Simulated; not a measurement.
# Al27TeN26: the cost of one run

Computed with an electronic-structure code (DFT, PBE, plane-wave PAW, default files, scalar-relativistic, as far as a step names no other, unless a step's input says otherwise).

The COD entry that gives the cell may itself be a prediction, so a difference from it is no test against experiment.

## 1. The starting structure

Symmetry: Fm-3m, No. 225, cubic system. The conventional cell has a = 11.814 Å, b = 11.814 Å, c = 11.814 Å, α = 90.00°, β = 90.00°, γ = 90.00°. Al (site symmetry 3m) is surrounded by 6 N at 1.97 Å. Al (site symmetry 4mm) is surrounded by 5 N at 1.97 Å and 1 Te at 1.97 Å. Al (site symmetry mm2) is surrounded by 6 N at 1.97 Å. Al (site symmetry m-3m) is surrounded by 6 N at 1.97 Å. Te (site symmetry m-3m) has 6 Al at 1.97 Å as nearest neighbours. N (site symmetry mm2) has 6 Al at 1.97 Å as nearest neighbours. N (site symmetry 3m) has 6 Al at 1.97 Å as nearest neighbours. Around N (site symmetry 4mm) lie 6 Al at 1.97 Å.

Structure file:

```cif
data_structure
_symmetry_space_group_name_H-M 'Fm-3m'
_symmetry_Int_Tables_number 225
_cell_length_a 11.8140
_cell_length_b 11.8140
_cell_length_c 11.8140
_cell_angle_alpha 90.000
_cell_angle_beta 90.000
_cell_angle_gamma 90.000
_cell_volume 1648.89
loop_
_atom_site_label
_atom_site_type_symbol
_atom_site_symmetry_multiplicity
_atom_site_Wyckoff_symbol
_atom_site_fract_x
_atom_site_fract_y
_atom_site_fract_z
_atom_site_occupancy
Al1 Al 32 f 0.33333 0.83333 0.83333 1
Al2 Al 24 e 0.50000 0.00000 0.83333 1
Al3 Al 48 h 0.33333 0.16667 0.50000 1
Al4 Al 4 a 0.50000 0.00000 0.50000 1
Te1 Te 4 b 0.50000 0.50000 0.50000 1
N1 N 48 i 0.66667 0.66667 0.50000 1
N2 N 32 f 0.83333 0.66667 0.66667 1
N3 N 24 e 0.00000 0.00000 0.83333 1
```

Atom 28 is the impurity.

## 2. Single point at the given positions

File input.yaml:

```yaml
crystal:
  lattice:
    - [0.0, 5.907, 5.907]
    - [5.907, 0.0, 5.907]
    - [5.907, 5.907, 0.0]
  atoms:
    - { symbol: Al, position: [0.0, 0.0, 0.0] }
    - { symbol: Al, position: [0.0, 0.0, 0.3333333333] }
    - { symbol: Al, position: [0.0, 0.0, 0.6666666667] }
    - { symbol: Al, position: [0.0, 0.3333333333, 0.0] }
    - { symbol: Al, position: [0.0, 0.3333333333, 0.3333333333] }
    - { symbol: Al, position: [0.0, 0.3333333333, 0.6666666667] }
    - { symbol: Al, position: [0.0, 0.6666666667, 0.0] }
    - { symbol: Al, position: [0.0, 0.6666666667, 0.3333333333] }
    - { symbol: Al, position: [0.0, 0.6666666667, 0.6666666667] }
    - { symbol: Al, position: [0.3333333333, 0.0, 0.0] }
    - { symbol: Al, position: [0.3333333333, 0.0, 0.3333333333] }
    - { symbol: Al, position: [0.3333333333, 0.0, 0.6666666667] }
    - { symbol: Al, position: [0.3333333333, 0.3333333333, 0.0] }
    - { symbol: Al, position: [0.3333333333, 0.3333333333, 0.3333333333] }
    - { symbol: Al, position: [0.3333333333, 0.3333333333, 0.6666666667] }
    - { symbol: Al, position: [0.3333333333, 0.6666666667, 0.0] }
    - { symbol: Al, position: [0.3333333333, 0.6666666667, 0.3333333333] }
    - { symbol: Al, position: [0.3333333333, 0.6666666667, 0.6666666667] }
    - { symbol: Al, position: [0.6666666667, 0.0, 0.0] }
    - { symbol: Al, position: [0.6666666667, 0.0, 0.3333333333] }
    - { symbol: Al, position: [0.6666666667, 0.0, 0.6666666667] }
    - { symbol: Al, position: [0.6666666667, 0.3333333333, 0.0] }
    - { symbol: Al, position: [0.6666666667, 0.3333333333, 0.3333333333] }
    - { symbol: Al, position: [0.6666666667, 0.3333333333, 0.6666666667] }
    - { symbol: Al, position: [0.6666666667, 0.6666666667, 0.0] }
    - { symbol: Al, position: [0.6666666667, 0.6666666667, 0.3333333333] }
    - { symbol: Al, position: [0.6666666667, 0.6666666667, 0.6666666667] }
    - { symbol: Te, position: [0.1666666667, 0.1666666667, 0.1666666667] }
    - { symbol: "N", position: [0.1666666667, 0.1666666667, 0.5] }
    - { symbol: "N", position: [0.1666666667, 0.1666666667, 0.8333333333] }
    - { symbol: "N", position: [0.1666666667, 0.5, 0.1666666667] }
    - { symbol: "N", position: [0.1666666667, 0.5, 0.5] }
    - { symbol: "N", position: [0.1666666667, 0.5, 0.8333333333] }
    - { symbol: "N", position: [0.1666666667, 0.8333333333, 0.1666666667] }
    - { symbol: "N", position: [0.1666666667, 0.8333333333, 0.5] }
    - { symbol: "N", position: [0.1666666667, 0.8333333333, 0.8333333333] }
    - { symbol: "N", position: [0.5, 0.1666666667, 0.1666666667] }
    - { symbol: "N", position: [0.5, 0.1666666667, 0.5] }
    - { symbol: "N", position: [0.5, 0.1666666667, 0.8333333333] }
    - { symbol: "N", position: [0.5, 0.5, 0.1666666667] }
    - { symbol: "N", position: [0.5, 0.5, 0.5] }
    - { symbol: "N", position: [0.5, 0.5, 0.8333333333] }
    - { symbol: "N", position: [0.5, 0.8333333333, 0.1666666667] }
    - { symbol: "N", position: [0.5, 0.8333333333, 0.5] }
    - { symbol: "N", position: [0.5, 0.8333333333, 0.8333333333] }
    - { symbol: "N", position: [0.8333333333, 0.1666666667, 0.1666666667] }
    - { symbol: "N", position: [0.8333333333, 0.1666666667, 0.5] }
    - { symbol: "N", position: [0.8333333333, 0.1666666667, 0.8333333333] }
    - { symbol: "N", position: [0.8333333333, 0.5, 0.1666666667] }
    - { symbol: "N", position: [0.8333333333, 0.5, 0.5] }
    - { symbol: "N", position: [0.8333333333, 0.5, 0.8333333333] }
    - { symbol: "N", position: [0.8333333333, 0.8333333333, 0.1666666667] }
    - { symbol: "N", position: [0.8333333333, 0.8333333333, 0.5] }
    - { symbol: "N", position: [0.8333333333, 0.8333333333, 0.8333333333] }
total_charge: 1
kpoints:
  mp_grid: { grid: [3, 3, 3] }
scf:
  occupations: { method: fermi_dirac, width: 0.01 }
hamiltonian:
  xc: pbe
  pseudopotentials: { kind: paw }
output:
  forces: true
  stress: true
  populations: true
  efg:
    quadrupole_moments_barn: { Al: 0.1466, "N": 0.02044 }
    contact_densities: true
```

Launch:

```sh
> dft run input.yaml --threads 1 --pin off --max-ram 3072MiB --backend cpu --events-out ev --progress --plain --runs-dir out
```

What time and memory should one allow on 1 thread of Intel Xeon Platinum 8488C (Sapphire Rapids), shared host?

About 38 s, with a peak of 1 GiB.
